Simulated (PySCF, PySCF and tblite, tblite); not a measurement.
# C₇H₈O: conformers and averaged spectra

Which conformers does C₇H₈O (`OCc1ccccc1`) populate, and what do their averaged NMR parameters look like?

Programs: PySCF 2.14.0 with density-fitted response routines of our own, and tblite 0.8.0. All values are computed, except where a source is named. Atoms count from 0 throughout.

### 1 The molecule as given

16 atoms, charge 0, multiplicity 1; geometry from: MMFF94s geometry.

Bonds of the start (Å): C1–C2 1.50, C1–H10 1.09, C1–H9 1.10, C2–C3 1.39, C2–C7 1.39, C3–C4 1.38, C3–H11 1.08, C4–C5 1.38, C4–H12 1.08, C5–C6 1.38, C5–H13 1.08, C6–C7 1.38, C6–H14 1.08, C7–H15 1.08, O0–C1 1.42, O0–H8 1.00.

### 2 GFN2-xTB relaxation, conformer 1

What the job is given:

```
{"job": {"xc": "GFN2-xTB", "basis": "xTB", "kind": "relax"}, "charge": 0, "multiplicity": 1}
O     -2.553900    -0.237200     1.235100
C     -2.081900     0.105100    -0.061900
C     -0.581400     0.059400    -0.150300
C      0.167900     1.195300     0.134500
C      1.550600     1.149100     0.110100
C      2.199300    -0.035500    -0.194600
C      1.460600    -1.173000    -0.473500
C      0.077800    -1.126400    -0.449800
H     -1.788200    -0.145700     1.871500
H     -2.441100     1.113800    -0.314600
H     -2.535100    -0.608000    -0.758400
H     -0.337300     2.121100     0.371700
H      2.122100     2.039300     0.328200
H      3.278300    -0.071700    -0.215600
H      1.962800    -2.099100    -0.711300
H     -0.498600    -2.014200    -0.665800
```

The run is started by

```sh
$ OMP_NUM_THREADS=1 python ens_run.py task.json out
```

The driver reads the study from task.json and runs its stages one after another.

What it wrote:

```text
step      E/eV     max force
  0    -628.67378    1.429
  1    -628.70035    0.326
  2    -628.70149    0.100
  3    -628.70201    0.106
  4    -628.70318    0.152
  5    -628.70408    0.161
  6    -628.70565    0.172
  7    -628.70819    0.262
  8    -628.71163    0.426
  9    -628.71677    0.282
 10    -628.72420    0.415
 11    -628.72179    0.709
 12    -628.72982    0.166
 13    -628.73148    0.151
 14    -628.73380    0.161
 15    -628.73439    0.141
 16    -628.73506    0.054
 17    -628.73552    0.062
 18    -628.73607    0.100
 19    -628.73652    0.071
 20    -628.73688    0.075
 21    -628.73722    0.053
 22    -628.73774    0.068
 23    -628.73829    0.076
 24    -628.73872    0.055
 25    -628.73895    0.048
 26    -628.73909    0.035
 27    -628.73922    0.027
 28    -628.73933    0.026
 29    -628.73942    0.022
 30    -628.73950    0.025
 31    -628.73960    0.027
 32    -628.73971    0.025
 33    -628.73982    0.026
 34    -628.73992    0.028
 35    -628.74002    0.028
 36    -628.74014    0.027
 37    -628.74026    0.026
 38    -628.74035    0.025
 39    -628.74043    0.022
 40    -628.74052    0.022
 41    -628.74060    0.023
 42    -628.74066    0.025
 43    -628.74070    0.018
 44    -628.74073    0.013
 45    -628.74076    0.015
 46    -628.74077    0.014
 47    -628.74078    0.012
 48    -628.74079    0.009
 49    -628.74080    0.006
 50    -628.74080    0.004
 51    -628.74081    0.003
```

The energy fell by 0.067 eV, and the atoms moved 0.11 Å (root mean square).

GFN2-xTB relaxation, conformer 2:

What the job is given:

```
{"job": {"xc": "GFN2-xTB", "basis": "xTB", "kind": "relax"}, "charge": 0, "multiplicity": 1}
O     -2.636100     0.842400    -0.419600
C     -1.973100    -0.254300     0.159300
C     -0.465100    -0.116600     0.048900
C      0.141200     1.153900     0.042100
C      1.530500     1.259200    -0.016700
C      2.318200     0.116100    -0.096500
C      1.726900    -1.139000    -0.089900
C      0.342500    -1.252200    -0.007600
H     -3.590300     0.663500    -0.329200
H     -2.310300    -1.167600    -0.337900
H     -2.246600    -0.319600     1.225300
H     -0.468400     2.045100     0.107700
H      1.988400     2.245900    -0.018000
H      3.408600     0.205900    -0.155500
H      2.339900    -2.026700    -0.134900
H     -0.113800    -2.247000     0.010900
```

What it wrote:

```text
step      E/eV     max force
  0    -628.62347    0.701
  1    -628.64373    0.350
  2    -628.65277    0.240
  3    -628.66212    0.190
  4    -628.66414    0.131
  5    -628.66658    0.126
  6    -628.66844    0.109
  7    -628.67022    0.097
  8    -628.67116    0.067
  9    -628.67170    0.054
 10    -628.67206    0.049
 11    -628.67239    0.046
 12    -628.67266    0.046
 13    -628.67286    0.034
 14    -628.67286    0.034
 15    -628.67294    0.025
 16    -628.67312    0.023
 17    -628.67317    0.023
 18    -628.67329    0.026
 19    -628.67341    0.032
 20    -628.67355    0.047
 21    -628.67369    0.044
 22    -628.67381    0.026
 23    -628.67390    0.021
 24    -628.67395    0.017
 25    -628.67399    0.019
 26    -628.67402    0.018
 27    -628.67407    0.024
 28    -628.67411    0.018
 29    -628.67414    0.011
 30    -628.67415    0.009
 31    -628.67416    0.010
 32    -628.67417    0.009
 33    -628.67418    0.008
 34    -628.67420    0.008
 35    -628.67421    0.010
 36    -628.67422    0.010
 37    -628.67424    0.009
 38    -628.67425    0.011
 39    -628.67427    0.011
 40    -628.67429    0.017
 41    -628.67432    0.019
 42    -628.67436    0.021
 43    -628.67439    0.018
 44    -628.67442    0.013
 45    -628.67444    0.014
 46    -628.67446    0.012
 47    -628.67448    0.015
 48    -628.67450    0.018
 49    -628.67453    0.020
 50    -628.67459    0.023
 51    -628.67467    0.026
 52    -628.67477    0.022
 53    -628.67485    0.023
 54    -628.67490    0.023
 55    -628.67497    0.027
 56    -628.67505    0.027
 57    -628.67515    0.028
 58    -628.67527    0.031
 59    -628.67541    0.030
 60    -628.67556    0.033
 61    -628.67572    0.036
 62    -628.67589    0.058
 63    -628.67541    0.146
 64    -628.67625    0.038
 65    -628.67647    0.035
 66    -628.67517    0.285
 67    -628.67700    0.021
 68    -628.67716    0.015
 69    -628.67708    0.124
 70    -628.67735    0.016
 71    -628.67742    0.024
 72    -628.67752    0.063
 73    -628.67760    0.040
 74    -628.67777    0.013
 75    -628.67783    0.017
 76    -628.67790    0.025
 77    -628.67798    0.021
 78    -628.67810    0.017
 79    -628.67816    0.017
 80    -628.67820    0.019
 81    -628.67822    0.029
 82    -628.67826    0.011
 83    -628.67829    0.014
 84    -628.67833    0.015
 85    -628.67836    0.012
 86    -628.67838    0.009
 87    -628.67839    0.007
 88    -628.67840    0.007
 89    -628.67841    0.008
 90    -628.67843    0.008
 91    -628.67843    0.006
 92    -628.67844    0.006
 93    -628.67844    0.005
 94    -628.67845    0.004
 95    -628.67845    0.004
```

Gain 0.055 eV; displacement 0.25 Å root mean square.

### 3 Shieldings, conformer 1: PBE0/pcSseg-1 in chloroform

What the job is given:

```
{"job": {"xc": "PBE0", "basis": "pcSseg-1", "solvent": "chloroform", "kind": "nmr", "pop": true}, "charge": 0, "multiplicity": 1}
O     -2.522793    -0.421856     1.200732
C     -2.064323     0.081580    -0.039240
C     -0.559937     0.051472    -0.139833
C      0.188994     1.188341     0.135477
C      1.571789     1.146021     0.091888
C      2.219379    -0.036557    -0.220938
C      1.479887    -1.176287    -0.489546
C      0.097991    -1.132674    -0.447834
H     -2.093538     0.071063     1.908868
H     -2.431267     1.107641    -0.191188
H     -2.513941    -0.566573    -0.795293
H     -0.313434     2.114766     0.378929
H      2.143920     2.037511     0.303474
H      3.298356    -0.069876    -0.255380
H      1.982009    -2.101117    -0.732823
H     -0.481210    -2.021104    -0.651971
```

What it wrote:

```text
coarse grid: 13648 points
cycle   1  E = -346.1976155304  dE =  1.346e+00  |g| = 6.306e-01  |ddm| = 3.829e+00
cycle   2  E = -346.1546816720  dE =  4.293e-02  |g| = 8.209e-01  |ddm| = 1.236e+00
cycle   3  E = -346.2760963547  dE = -1.214e-01  |g| = 7.767e-02  |ddm| = 7.105e-01
cycle   4  E = -346.2772295119  dE = -1.133e-03  |g| = 2.916e-02  |ddm| = 9.708e-02
cycle   5  E = -346.2774286255  dE = -1.991e-04  |g| = 8.137e-03  |ddm| = 3.750e-02
cycle   6  E = -346.2774418457  dE = -1.322e-05  |g| = 3.818e-03  |ddm| = 1.022e-02
cycle   7  E = -346.2774457105  dE = -3.865e-06  |g| = 3.373e-04  |ddm| = 3.433e-03
final grid: 132640 points
cycle   8  E = -346.3346407838  dE = -3.769e-05  |g| = 9.270e-03  |ddm| = 4.699e-02
cycle   9  E = -346.3346327612  dE =  8.023e-06  |g| = 1.162e-02  |ddm| = 1.842e-02
cycle  10  E = -346.3346599218  dE = -2.716e-05  |g| = 1.290e-03  |ddm| = 9.773e-03
cycle  11  E = -346.3346602488  dE = -3.270e-07  |g| = 1.470e-04  |ddm| = 1.123e-03
cycle  12  E = -346.3346602520  dE = -3.236e-09  |g| = 7.569e-05  |ddm| = 1.716e-04
cycle  13  E = -346.3346602534  dE = -1.327e-09  |g| = 2.871e-05  |ddm| = 9.516e-05
cycle  14  E = -346.3346602536  dE = -2.238e-10  |g| = 3.321e-06  |ddm| = 2.971e-05
converged SCF energy = -346.3346602536

GIAO shielding tensors (ppm)
atom      isotropic    diamagn.    paramagn.     s11        s22        s33       span
  0 O      272.331     390.361    -118.029    229.456    264.285    323.252     93.796
  1 C      115.053     239.587    -124.534     97.297    110.616    137.245     39.948
  2 C       38.756     261.762    -223.006    -58.040     -3.183    177.491    235.531
  3 C       52.482     251.756    -199.273    -52.486     42.794    167.139    219.624
  4 C       52.255     253.690    -201.435    -58.215     36.509    178.471    236.686
  5 C       52.944     253.760    -200.816    -58.242     36.462    180.612    238.854
  6 C       51.954     253.712    -201.758    -58.749     35.820    178.791    237.540
  7 C       50.343     250.990    -200.647    -55.733     36.551    170.212    225.944
  8 H       30.864      32.140      -1.276     22.452     29.880     40.262     17.809
  9 H       26.735      29.100      -2.365     22.757     26.614     30.835      8.079
 10 H       26.874      28.457      -1.583     23.752     26.460     30.410      6.658
 11 H       23.960      32.863      -8.903     20.460     23.376     28.045      7.584
 12 H       23.875      30.452      -6.577     20.458     24.354     26.813      6.354
 13 H       23.902      29.963      -6.061     20.606     24.485     26.615      6.009
 14 H       23.814      30.356      -6.542     20.414     24.274     26.755      6.341
 15 H       23.699      32.361      -8.662     20.018     22.896     28.183      8.165
```

Wall time 19 s (1 thread of AMD EPYC 9R45, shared host); peak memory 0.91 GiB.

This run: HOMO -7.28 eV, LUMO -0.37 eV; dipole 1.90 D.

Orbitals, density, ELF and potential are computed afterwards from the orbital file.

Frontier orbitals at PBE0/pcSseg-1, with the share of their density that lies nearest to each atom:

| orbital | energy (eV) | lies on |
| --- | --- | --- |
| HOMO | -7.28 | C2, C5 about 23 % each; C4, C7 about 13 % each; O0 12 % |
| LUMO | -0.37 | C2, C5 about 21 % each; C4, C7 about 13 % each |

ELF in a plane through or near 12 of the atoms.

Ten even steps from ' ' (0.00) to '@' (1.00):
```
                                                        
                                                        
                                                        
              ::++++..    ::####::                      
            --@@@@@@##    %%@@@@@@..                    
            ++@@@@@@%%..::@@@@@@@@..                    
              **@@@@++****++@@%%--                      
              ..++--##****##--==    ::..                
        ==**==--**##--****==%%##----====..              
      --@@@@@@%%::==**....++--::%%##..====....          
      ==@@@@@@@@::--**....++++::####::==--....          
        **%%##==**%%==**##--##**::::++**::              
                ====##++%%++::++..  --**--              
              --%%@@++****++@@@@**    --::              
            ::@@@@@@@@--..##@@@@@@::                    
            ::@@@@@@@@..  ++@@@@@@::                    
              ::####--      ==++::                      
                                                        
                                                        
                                                        
```
The map spans 11.8 Å across and 9.5 Å up, centred on the molecule. Atoms in the plane (x, y in Å): C1 (2.0, 0.1), C2 (0.5, 0.0), C3 (-0.1, -1.2), C4 (-1.5, -1.2), C5 (-2.2, 0.0), C6 (-1.6, 1.2), C7 (-0.2, 1.2), H11 (0.4, -2.1), H12 (-2.0, -2.2), H13 (-3.3, -0.1), H14 (-2.1, 2.1), H15 (0.3, 2.2).

On the surface of density 0.002 e/bohr³ the electrostatic potential runs from -1.78 V near O0 to 1.97 V near H8.

### 4 Shieldings, conformer 2: PBE0/pcSseg-1 in chloroform

What the job is given:

```
{"job": {"xc": "PBE0", "basis": "pcSseg-1", "solvent": "chloroform", "kind": "nmr", "pop": false}, "charge": 0, "multiplicity": 1}
O     -2.603247     0.967795    -0.020579
C     -1.959288    -0.282615     0.067967
C     -0.461141    -0.121511     0.019486
C      0.126511     1.130026    -0.076002
C      1.505179     1.251869    -0.116102
C      2.306080     0.125163    -0.063360
C      1.723057    -1.128254     0.030915
C      0.347011    -1.251197     0.073213
H     -3.554732     0.829889     0.012207
H     -2.271886    -0.936166    -0.762744
H     -2.230269    -0.788789     1.009103
H     -0.506189     2.002001    -0.119204
H      1.953868     2.231910    -0.189288
H      3.381551     0.220528    -0.095875
H      2.343116    -2.012093     0.071244
H     -0.107218    -2.229610     0.147610
```

What it wrote:

```text
coarse grid: 13648 points
cycle   1  E = -346.1957895926  dE =  1.360e+00  |g| = 6.310e-01  |ddm| = 3.862e+00
cycle   2  E = -346.1533832972  dE =  4.241e-02  |g| = 8.168e-01  |ddm| = 1.390e+00
cycle   3  E = -346.2752961483  dE = -1.219e-01  |g| = 7.265e-02  |ddm| = 8.097e-01
cycle   4  E = -346.2762466710  dE = -9.505e-04  |g| = 2.906e-02  |ddm| = 8.764e-02
cycle   5  E = -346.2764450127  dE = -1.983e-04  |g| = 8.013e-03  |ddm| = 3.726e-02
cycle   6  E = -346.2764586461  dE = -1.363e-05  |g| = 3.578e-03  |ddm| = 9.670e-03
cycle   7  E = -346.2764620038  dE = -3.358e-06  |g| = 3.076e-04  |ddm| = 3.243e-03
final grid: 132640 points
cycle   8  E = -346.3337184515  dE = -3.540e-05  |g| = 8.862e-03  |ddm| = 5.232e-02
cycle   9  E = -346.3337127233  dE =  5.728e-06  |g| = 1.073e-02  |ddm| = 1.828e-02
cycle  10  E = -346.3337361592  dE = -2.344e-05  |g| = 1.183e-03  |ddm| = 9.469e-03
cycle  11  E = -346.3337364338  dE = -2.746e-07  |g| = 1.449e-04  |ddm| = 1.111e-03
cycle  12  E = -346.3337364371  dE = -3.326e-09  |g| = 6.716e-05  |ddm| = 1.772e-04
cycle  13  E = -346.3337364381  dE = -9.966e-10  |g| = 2.814e-05  |ddm| = 8.457e-05
converged SCF energy = -346.3337364381

GIAO shielding tensors (ppm)
atom      isotropic    diamagn.    paramagn.     s11        s22        s33       span
  0 O      320.889     386.494     -65.605    282.937    287.645    392.086    109.149
  1 C      118.954     240.699    -121.744     97.623    101.900    157.341     59.718
  2 C       39.814     260.138    -220.323    -60.076     12.131    167.388    227.464
  3 C       58.237     248.675    -190.438    -50.483     36.267    188.927    239.410
  4 C       52.652     253.434    -200.782    -59.386     37.640    179.701    239.088
  5 C       55.546     253.383    -197.837    -53.111     40.847    178.902    232.013
  6 C       53.493     253.368    -199.874    -57.820     38.838    179.462    237.282
  7 C       57.110     250.189    -193.079    -47.213     42.969    175.573    222.786
  8 H       30.065      28.269       1.797     19.488     26.412     44.297     24.809
  9 H       26.264      28.561      -2.297     20.349     27.302     31.141     10.791
 10 H       26.258      28.521      -2.263     20.393     27.304     31.077     10.684
 11 H       23.686      32.086      -8.401     19.037     22.477     29.543     10.506
 12 H       23.844      30.172      -6.328     20.382     24.269     26.881      6.498
 13 H       24.062      29.740      -5.678     20.659     24.874     26.652      5.993
 14 H       23.929      30.010      -6.081     20.486     24.548     26.752      6.266
 15 H       24.191      32.079      -7.888     20.339     23.704     28.531      8.192
```

It took 13 s on 1 thread of AMD EPYC 9R45, shared host; peak memory 0.93 GiB.

This run: HOMO -6.97 eV, LUMO -0.19 eV; dipole 2.25 D.

### 5 Couplings, conformer 1: B3LYP/6-31G*+pcJ-1

What the job is given:

```
{"job": {"xc": "B3LYP", "basis": {"default": "6-31G*", "H": "pcJ-1"}, "nuclei": ["H", "F", "P", "Si", "B"], "kind": "j"}, "charge": 0, "multiplicity": 1}
O     -2.522793    -0.421856     1.200732
C     -2.064323     0.081580    -0.039240
C     -0.559937     0.051472    -0.139833
C      0.188994     1.188341     0.135477
C      1.571789     1.146021     0.091888
C      2.219379    -0.036557    -0.220938
C      1.479887    -1.176287    -0.489546
C      0.097991    -1.132674    -0.447834
H     -2.093538     0.071063     1.908868
H     -2.431267     1.107641    -0.191188
H     -2.513941    -0.566573    -0.795293
H     -0.313434     2.114766     0.378929
H      2.143920     2.037511     0.303474
H      3.298356    -0.069876    -0.255380
H      1.982009    -2.101117    -0.732823
H     -0.481210    -2.021104    -0.651971
```

What it wrote:

```text
coarse grid: 13648 points
cycle   1  E = -346.7326802790  dE =  1.311e+00  |g| = 7.241e-01  |ddm| = 3.805e+00
cycle   2  E = -346.6418974385  dE =  9.078e-02  |g| = 1.012e+00  |ddm| = 1.509e+00
cycle   3  E = -346.8426734230  dE = -2.008e-01  |g| = 1.097e-01  |ddm| = 9.357e-01
cycle   4  E = -346.8451735446  dE = -2.500e-03  |g| = 3.854e-02  |ddm| = 1.423e-01
cycle   5  E = -346.8455002590  dE = -3.267e-04  |g| = 1.511e-02  |ddm| = 5.091e-02
cycle   6  E = -346.8455574313  dE = -5.717e-05  |g| = 5.433e-03  |ddm| = 2.009e-02
cycle   7  E = -346.8455656693  dE = -8.238e-06  |g| = 5.733e-04  |ddm| = 5.661e-03
final grid: 132640 points
cycle   8  E = -346.7787385418  dE = -4.131e-05  |g| = 6.319e-03  |ddm| = 3.194e-02
cycle   9  E = -346.7787373540  dE =  1.188e-06  |g| = 6.734e-03  |ddm| = 1.334e-02
cycle  10  E = -346.7787496817  dE = -1.233e-05  |g| = 5.328e-04  |ddm| = 7.218e-03
cycle  11  E = -346.7787497255  dE = -4.383e-08  |g| = 2.525e-04  |ddm| = 6.103e-04
cycle  12  E = -346.7787497374  dE = -1.191e-08  |g| = 3.796e-05  |ddm| = 2.114e-04
cycle  13  E = -346.7787497377  dE = -2.137e-10  |g| = 2.107e-05  |ddm| = 5.254e-05
converged SCF energy = -346.7787497377

Indirect spin-spin couplings (Hz)
  i      j    bonds     total        FC       PSO       DSO        SD
  8 H    9 H    3      0.631     0.835     0.878    -1.082         -
  8 H   10 H    3     15.710    17.028     3.196    -4.514         -
  8 H   11 H    5      0.530     0.151    -0.708     1.087         -
  8 H   13 H    7     -0.179     0.066     0.424    -0.669         -
  8 H   14 H    6     -0.307    -0.023     0.542    -0.827         -
  8 H   15 H    5     -0.241     0.086     0.706    -1.032         -
  9 H   10 H    2    -11.130   -10.742     1.644    -2.032         -
  9 H   11 H    4      0.255    -0.374    -1.248     1.876         -
  9 H   12 H    5     -0.228    -0.003     0.514    -0.739         -
  9 H   13 H    6     -0.452    -0.071     0.740    -1.121         -
  9 H   15 H    4     -0.328     0.134     1.067    -1.529         -
 10 H   11 H    4     -0.604    -0.185     0.961    -1.380         -
 10 H   13 H    6     -0.658    -0.278     0.735    -1.115         -
 11 H   12 H    3      8.513     8.703     0.123    -0.312         -
 11 H   13 H    4      0.378     1.030     1.190    -1.842         -
 11 H   15 H    4      1.025     1.707     1.257    -1.938         -
 12 H   13 H    3      8.483     8.713     0.219    -0.450         -
 12 H   14 H    4      0.458     1.127     1.224    -1.893         -
 13 H   14 H    3      8.424     8.648     0.224    -0.448         -
 13 H   15 H    4      0.408     1.060     1.190    -1.843         -
 14 H   15 H    3      8.621     8.817     0.135    -0.331         -
```

Wall time 14 s (1 thread of AMD EPYC 9R45, shared host); peak memory 0.92 GiB.

This run: HOMO -6.72 eV, LUMO -0.19 eV; dipole 1.62 D.

(Continued in part 2 of 2.)
